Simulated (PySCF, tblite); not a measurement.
**C₂H₉B₂F₃Si₂: geometry, infrared bands and NMR shifts**

What infrared bands and NMR shifts should C₂H₉B₂F₃Si₂ (`FC(F)(F)[SiH2]BBC[SiH3]`) show?

Programs: tblite 0.8.0 and PySCF 2.14.0, with density-fitted response routines of our own. Each step states its level of theory. These are calculated values for one molecule in the gas phase, unless marked as measured. Atoms count from 0, in the outputs and in this text.

## 1. The molecule as given

18 atoms, charge 0, multiplicity 1; geometry from: force field or distance geometry start.

Bonds of the start (Å): F0–C1 1.38, C1–F2 1.40, C1–F3 1.37, C1–Si4 1.84, Si4–B5 1.95, B5–B6 1.67, B6–C7 1.58, C7–Si8 1.85, Si4–H9 1.46, Si4–H10 1.46, B5–H11 1.19, B6–H12 1.20, C7–H13 1.11, C7–H14 1.12, Si8–H15 1.49, Si8–H16 1.48, Si8–H17 1.46.

## 2. Geometry optimisation with GFN2-xTB

The job: settings as JSON, then the geometry in Å.

```
{"job": {"kind": "relax", "xc": "GFN2-xTB", "basis": "xTB"}, "charge": 0, "multiplicity": 1}
F      4.206900     1.260400    -0.791400
C      3.409100     0.399800    -0.058000
F      3.940300     0.334500     1.240400
F      3.443400    -0.876400    -0.546700
Si     1.718300     1.124500     0.072300
B      0.327400    -0.058400    -0.624000
B     -0.535100    -0.888300     0.534000
C     -2.065500    -1.238000     0.354600
Si    -3.149100     0.256300     0.236800
H      1.691800     2.393500    -0.658900
H      1.433900     1.368900     1.484400
H      0.432900    -0.616100    -1.668600
H      0.090000    -1.701900     1.150700
H     -2.244600    -1.858100    -0.544900
H     -2.393100    -1.821300     1.250200
H     -4.567400    -0.124100     0.480300
H     -2.980600     0.929900    -1.070700
H     -2.767500     1.121100     1.353400
```

Run with:

```console
$ OMP_NUM_THREADS=1 python probes_run.py task.json out
```

One launch serves the whole session: the jobs run in the order shown.

Log:

```text
step      E/eV     max force
  0    -786.81466    3.383
  1    -787.16000    1.502
  2    -787.38270    1.304
  3    -787.50374    0.793
  4    -787.55013    0.508
  5    -787.57568    0.450
  6    -787.60370    0.459
  7    -787.62862    0.420
  8    -787.64683    0.308
  9    -787.65910    0.244
 10    -787.66952    0.301
 11    -787.67738    0.238
 12    -787.68231    0.171
 13    -787.68539    0.142
 14    -787.68798    0.135
 15    -787.69117    0.182
 16    -787.69485    0.161
 17    -787.69836    0.157
 18    -787.70140    0.134
 19    -787.70411    0.129
 20    -787.70649    0.127
 21    -787.70867    0.117
 22    -787.71077    0.100
 23    -787.71298    0.114
 24    -787.71531    0.138
 25    -787.71740    0.124
 26    -787.71913    0.086
 27    -787.72079    0.113
 28    -787.72261    0.113
 29    -787.72426    0.086
 30    -787.72531    0.063
 31    -787.72588    0.062
 32    -787.72642    0.070
 33    -787.72727    0.070
 34    -787.72852    0.117
 35    -787.73004    0.143
 36    -787.73150    0.122
 37    -787.73277    0.078
 38    -787.73400    0.082
 39    -787.73533    0.079
 40    -787.73676    0.104
 41    -787.73843    0.119
 42    -787.74063    0.126
 43    -787.74367    0.171
 44    -787.74767    0.219
 45    -787.75199    0.208
 46    -787.75527    0.138
 47    -787.75755    0.121
 48    -787.75982    0.111
 49    -787.76245    0.136
 50    -787.76552    0.153
 51    -787.76863    0.117
 52    -787.77118    0.132
 53    -787.77331    0.127
 54    -787.77562    0.126
 55    -787.77769    0.139
 56    -787.78068    0.148
 57    -787.78341    0.143
 58    -787.78682    0.109
 59    -787.78819    0.109
 60    -787.79094    0.102
 61    -787.79344    0.107
 62    -787.79598    0.092
 63    -787.79763    0.100
 64    -787.79884    0.099
 65    -787.80020    0.090
 66    -787.80289    0.108
 67    -787.80524    0.116
 68    -787.80772    0.154
 69    -787.81006    0.161
 70    -787.81325    0.142
 71    -787.81717    0.144
 72    -787.82109    0.129
 73    -787.82379    0.120
 74    -787.82579    0.115
 75    -787.82787    0.124
 76    -787.82991    0.124
 77    -787.83190    0.093
 78    -787.83339    0.081
 79    -787.83423    0.068
 80    -787.83538    0.084
 81    -787.83675    0.101
 82    -787.83842    0.106
 83    -787.84041    0.099
 84    -787.84262    0.098
 85    -787.84447    0.096
 86    -787.84559    0.073
 87    -787.84645    0.069
 88    -787.84740    0.091
 89    -787.84881    0.111
 90    -787.85049    0.115
 91    -787.85232    0.125
 92    -787.85383    0.111
 93    -787.85530    0.100
 94    -787.85651    0.071
 95    -787.85787    0.088
 96    -787.85901    0.084
 97    -787.86056    0.100
 98    -787.86226    0.109
 99    -787.86454    0.108
100    -787.86714    0.121
101    -787.86974    0.117
102    -787.87171    0.087
103    -787.87320    0.097
104    -787.87446    0.100
105    -787.87601    0.107
106    -787.87801    0.085
107    -787.88013    0.107
108    -787.88185    0.113
109    -787.88448    0.132
110    -787.88768    0.130
111    -787.89099    0.163
112    -787.89283    0.127
113    -787.89452    0.127
114    -787.89580    0.107
115    -787.89766    0.096
116    -787.90139    0.127
117    -787.90320    0.104
118    -787.90489    0.101
119    -787.90601    0.096
120    -787.90713    0.093
121    -787.90846    0.091
122    -787.90989    0.106
123    -787.91129    0.096
124    -787.91261    0.075
125    -787.91397    0.073
126    -787.91525    0.086
127    -787.91655    0.076
128    -787.91774    0.066
129    -787.91853    0.047
130    -787.91898    0.059
131    -787.91932    0.050
132    -787.91965    0.048
133    -787.91987    0.027
134    -787.92002    0.027
135    -787.92012    0.023
136    -787.92021    0.023
137    -787.92031    0.022
138    -787.92044    0.024
139    -787.92057    0.023
140    -787.92070    0.026
141    -787.92083    0.032
142    -787.92100    0.035
143    -787.92124    0.039
144    -787.92158    0.047
145    -787.92205    0.058
146    -787.92267    0.069
147    -787.92346    0.062
148    -787.92433    0.054
149    -787.92515    0.067
150    -787.92589    0.069
151    -787.92657    0.059
152    -787.92724    0.055
153    -787.92735    0.135
154    -787.92809    0.034
155    -787.92832    0.025
156    -787.92860    0.029
157    -787.92871    0.033
158    -787.92894    0.037
159    -787.92912    0.025
160    -787.92925    0.023
161    -787.92936    0.027
162    -787.92947    0.021
163    -787.92955    0.030
164    -787.92963    0.022
165    -787.92969    0.016
166    -787.92977    0.019
167    -787.92984    0.022
168    -787.92989    0.024
169    -787.92994    0.022
170    -787.93000    0.019
171    -787.93008    0.023
172    -787.93015    0.023
173    -787.93020    0.018
174    -787.93022    0.009
```

Relaxation path: (not every step is listed)

```tsv
step	energy from step 0 (eV)	largest force (eV/Å)
0	0.0000	3.3830
1	-0.3453	1.5023
2	-0.5680	1.3043
3	-0.6891	0.7926
4	-0.7355	0.5084
5	-0.7610	0.4498
6	-0.7890	0.4589
7	-0.8140	0.4198
8	-0.8322	0.3084
24	-0.9007	0.1378
40	-0.9221	0.1039
56	-0.9660	0.1481
72	-1.0064	0.1285
88	-1.0327	0.0907
104	-1.0598	0.1005
120	-1.0925	0.0925
136	-1.1055	0.0228
152	-1.1126	0.0549
168	-1.1152	0.0235
169	-1.1153	0.0219
170	-1.1153	0.0186
171	-1.1154	0.0225
172	-1.1155	0.0233
173	-1.1155	0.0183
174	-1.1156	0.0094
```

Distances of close pairs at the start and the end, largest changes first:

```tsv
bond	before (Å)	after (Å)	change (Å)
C1–Si4	1.844	1.961	+0.117
C7–Si8	1.850	1.916	+0.066
C1–F2	1.404	1.354	-0.050
B5–B6	1.665	1.616	-0.049
F0–C1	1.384	1.347	-0.037
C7–H14	1.118	1.090	-0.028
Si8–H15	1.488	1.467	-0.021
B6–H12	1.197	1.178	-0.019
```

The end geometry stands in the next job.

## 3. Vibrational analysis with GFN2-xTB

The job: settings as JSON, then the geometry in Å.

```
{"job": {"kind": "ir", "xc": "GFN2-xTB", "basis": "xTB"}, "charge": 0, "multiplicity": 1}
F      3.766227     1.878361     0.221728
C      3.085922     0.720160     0.116612
F      3.002952     0.223313     1.373747
F      3.894694    -0.126350    -0.558775
Si     1.319447     0.909817    -0.714515
B      0.567413    -0.900478    -0.703211
B     -0.563855    -1.382028     0.346239
C     -2.100835    -1.201753     0.119112
Si    -2.661748     0.438184     0.934946
H      1.689276     1.555180    -1.986447
H      0.773054     1.993785     0.121132
H      1.034551    -1.638972    -1.490984
H     -0.266138    -1.876415     1.373681
H     -2.392525    -1.149513    -0.929960
H     -2.691777    -1.992261     0.581090
H     -4.118044     0.530044     0.781861
H     -2.024631     1.567739     0.249201
H     -2.322741     0.457504     2.358604
```

Log:

```text
mode    cm-1     km/mol
  1      -5.9      1.41
  2      25.7      0.13
  3      41.5      0.64
  4      52.3      0.52
  5      91.7      0.83
  6     131.2      0.37
  7     149.7      0.79
  8     188.1      0.19
  9     197.9      1.51
 10     219.0      1.20
 11     286.3      2.29
 12     377.7     57.85
 13     420.3     47.34
 14     453.9      0.52
 15     456.5      5.82
 16     510.2     42.52
 17     526.6     24.17
 18     582.4      7.81
 19     603.3     32.84
 20     624.1     86.02
 21     647.5      8.61
 22     685.7      4.38
 23     706.9    219.67
 24     717.0     53.79
 25     774.3     31.03
 26     778.5    183.66
 27     786.2    218.45
 28     790.5    215.57
 29     820.3    358.67
 30     831.9     55.34
 31     928.6     41.71
 32     944.7     10.75
 33    1010.6    194.51
 34    1024.3    229.31
 35    1028.4     96.93
 36    1097.1     73.64
 37    1128.9    111.34
 38    1130.7     56.09
 39    1472.7      2.07
 40    2192.6    479.97
 41    2215.0    102.90
 42    2238.1    413.20
 43    2240.5    217.01
 44    2270.5    247.15
 45    2563.4     83.68
 46    2588.8     66.49
 47    2975.3     38.99
 48    2986.2     30.53
```

Which atoms move in the most intense modes:

```tsv
cm⁻¹	km/mol	atoms
707	219.7	H10 41 %, H9 26 %, Si4 14 %
786	218.4	H15 45 %, H17 18 %, H16 13 %
820	358.7	H9 41 %, H10 40 %
1024	229.3	C1 70 %, F0 15 %, F3 11 %
2193	480.0	H10 49 %, H9 45 %
2238	413.2	H15 58 %, H16 35 %
2240	217.0	H16 58 %, H15 38 %
2270	247.2	H17 96 %
```

## 4. Shielding tensors: PBE0/pcSseg-1

Same as in step 3 but for these lines:

```diff
@@ -1,2 +1,2 @@
-{"job": {"kind": "ir", "xc": "GFN2-xTB", "basis": "xTB"}, "charge": 0, "multiplicity": 1}
+{"job": {"kind": "nmr", "xc": "PBE0", "basis": "pcSseg-1"}, "charge": 0, "multiplicity": 1}
 F      3.766227     1.878361     0.221728
```

Level: GIAO PBE0/pcSseg-1 NMR shielding, non-relativistic, gas phase.

Log:

```text
coarse grid: 16432 points
cycle   1  E = -1008.8234212366  dE =  7.439e-01  |g| = 8.859e-01  |ddm| = 3.726e+00
cycle   2  E = -1008.6731477079  dE =  1.503e-01  |g| = 1.333e+00  |ddm| = 1.201e+00
cycle   3  E = -1008.9662924961  dE = -2.931e-01  |g| = 5.224e-02  |ddm| = 7.267e-01
cycle   4  E = -1008.9667618872  dE = -4.694e-04  |g| = 2.898e-02  |ddm| = 8.378e-02
cycle   5  E = -1008.9669676438  dE = -2.058e-04  |g| = 7.326e-03  |ddm| = 3.331e-02
cycle   6  E = -1008.9669821231  dE = -1.448e-05  |g| = 1.757e-03  |ddm| = 9.535e-03
cycle   7  E = -1008.9669830013  dE = -8.782e-07  |g| = 3.909e-04  |ddm| = 2.589e-03
final grid: 151848 points
cycle   8  E = -1009.0342752055  dE = -4.945e-05  |g| = 7.036e-03  |ddm| = 2.713e-02
cycle   9  E = -1009.0342690086  dE =  6.197e-06  |g| = 9.227e-03  |ddm| = 1.330e-02
cycle  10  E = -1009.0342872440  dE = -1.824e-05  |g| = 6.773e-04  |ddm| = 6.734e-03
cycle  11  E = -1009.0342873397  dE = -9.573e-08  |g| = 2.431e-04  |ddm| = 8.734e-04
cycle  12  E = -1009.0342873528  dE = -1.307e-08  |g| = 6.148e-05  |ddm| = 2.875e-04
cycle  13  E = -1009.0342873536  dE = -7.792e-10  |g| = 2.283e-05  |ddm| = 6.634e-05
converged SCF energy = -1009.0342873536

GIAO shielding tensors (ppm)
atom      isotropic    diamagn.    paramagn.     s11        s22        s33       span
  0 F      223.552     469.988    -246.435    129.440    218.481    322.736    193.296
  1 C       44.655     255.245    -210.590     39.301     40.744     53.921     14.621
  2 F      224.823     477.376    -252.553    122.215    230.129    322.126    199.910
  3 F      226.844     473.733    -246.890    124.213    237.164    319.155    194.942
  4 Si     429.590     880.735    -451.145    409.184    431.799    447.788     38.604
  5 B      -24.358     202.694    -227.052   -175.978    -40.650    143.554    319.532
  6 B        2.683     195.344    -192.660    -99.441     -7.629    115.119    214.560
  7 C      170.625     256.856     -86.230    137.568    169.253    205.056     67.488
  8 Si     426.159     879.513    -453.354    397.883    417.621    462.973     65.090
  9 H       27.219      28.545      -1.327     24.145     25.955     31.557      7.412
 10 H       27.188      29.797      -2.610     24.204     26.364     30.994      6.790
 11 H       19.006      30.709     -11.703      3.180     24.864     28.973     25.794
 12 H       22.344      31.050      -8.706     12.529     25.580     28.923     16.394
 13 H       29.972      32.331      -2.359     26.944     27.773     35.198      8.254
 14 H       30.088      29.174       0.914     26.200     27.098     36.966     10.765
 15 H       27.425      28.127      -0.702     24.294     25.260     32.722      8.428
 16 H       27.742      30.122      -2.380     24.097     26.563     32.567      8.470
 17 H       27.616      29.178      -1.562     25.058     25.529     32.262      7.204
```

Wall time 71 s (1 thread of Arm Neoverse N1, shared host); peak memory 0.94 GiB.

The references, computed at this level on geometries of the same kind, shield at (ppm): 1H TMS 31.72, 13C TMS 186.9, 29Si TMS 349.2, 19F CFCl3 170.9, 11B BF3·OEt2 100.1. Their shielding less the atom's gives the shift. The references are single molecules in the gas phase, so shifts against H2O, NH3, PH3, H3PO4 or CFCl3 are not on the usual liquid scales and can be off by tens of ppm. Atoms listed in one row are averaged.

```tsv
atoms	environment	σ (ppm)	δ (ppm)	δ scaled to CDCl3
C1	CF3 carbon	44.7	142.3	136.9
C7	sp3 CH2 bonded to B and Si	170.6	16.3	14.0
H11	hydrogen on a boron bonded to B, Si	19.01	12.71	–
H12	hydrogen on a boron bonded to C, B	22.34	9.37	–
H9, H10	hydrogen on a silicon bonded to C, B	27.20	4.51	–
H15, H16, H17	hydrogen on a silicon bonded to C	27.59	4.12	–
H13, H14	hydrogen on an sp3 CH2 bonded to B and Si	30.03	1.69	1.70
F0, F2, F3	fluorine of a CF3 group	225.1	-54.1	–
Si8	silicon bonded to C, 3 H	426.2	-77.0	–
Si4	silicon bonded to C, B, 2 H	429.6	-80.4	–
B5	boron bonded to B, Si, H	-24.4	124.4	–
B6	boron bonded to C, B, H	2.7	97.4	–
```

The scaled column applies a straight-line fit of computed shieldings to shifts measured in CDCl3, and one for carbons that bear F (root-mean-square error 0.16 ppm for H, 1.9 ppm for C).

Charges from the same density, by scheme (e):

```tsv
atoms	Mulliken	IAO	Hirshfeld	ESP fit
F0, F2, F3	-0.28	-0.29	-0.11	-0.16
C1	0.53	0.58	0.17	0.30
Si4	0.47	0.58	0.25	0.15
B5	-0.30	-0.22	0.04	0.25
B6	0.12	0.02	0.08	-0.01
C7	-0.72	-0.64	-0.21	-0.23
Si8	0.46	0.63	0.34	0.39
```

Mayer bond orders: F0–C1 0.97, C1–F2 0.95, C1–F3 0.95, C1–Si4 0.80, Si4–B5 0.92, B5–B6 1.08, B6–C7 1.03, C7–Si8 0.88.

## 5. Outcome

| quantity | value |
| --- | --- |
| strongest single infrared mode (GFN2-xTB) | 2193 cm⁻¹, 480 km/mol |
| zero-point energy (GFN2-xTB) | 65.1 kcal/mol |
| 13C shifts against TMS (PBE0/pcSseg-1) | 142.3, 16.3 ppm |
| 1H shifts against TMS (PBE0/pcSseg-1, means over atoms taken as alike) | 12.71, 9.37, 4.51, 4.12, 1.69 ppm |
| 19F shifts against CFCl3 (PBE0/pcSseg-1, means over atoms taken as alike) | -54.1 ppm |
| 29Si shifts against TMS (PBE0/pcSseg-1) | -77.0, -80.4 ppm |
| 11B shifts against BF3·OEt2 (PBE0/pcSseg-1) | 124.4, 97.4 ppm |

What this shows: The optimisation took 174 steps and gained 1.116 eV; among the close pairs (by a distance rule), C1–Si4 changed most, from 1.844 to 1.961 Å. The lowest mode is slightly imaginary (6i cm⁻¹), a soft motion within the noise of the Hessian, so the minimum is not strictly shown. The strongest single mode, at 2193 cm⁻¹, moves mainly H10 and H9. Unscaled tight-binding wavenumbers are off by several per cent, some by more. Its intensities can rank the bands wrongly. At PBE0/pcSseg-1: The largest span, 320 ppm, is at B5, where the paramagnetic term is -227 ppm.
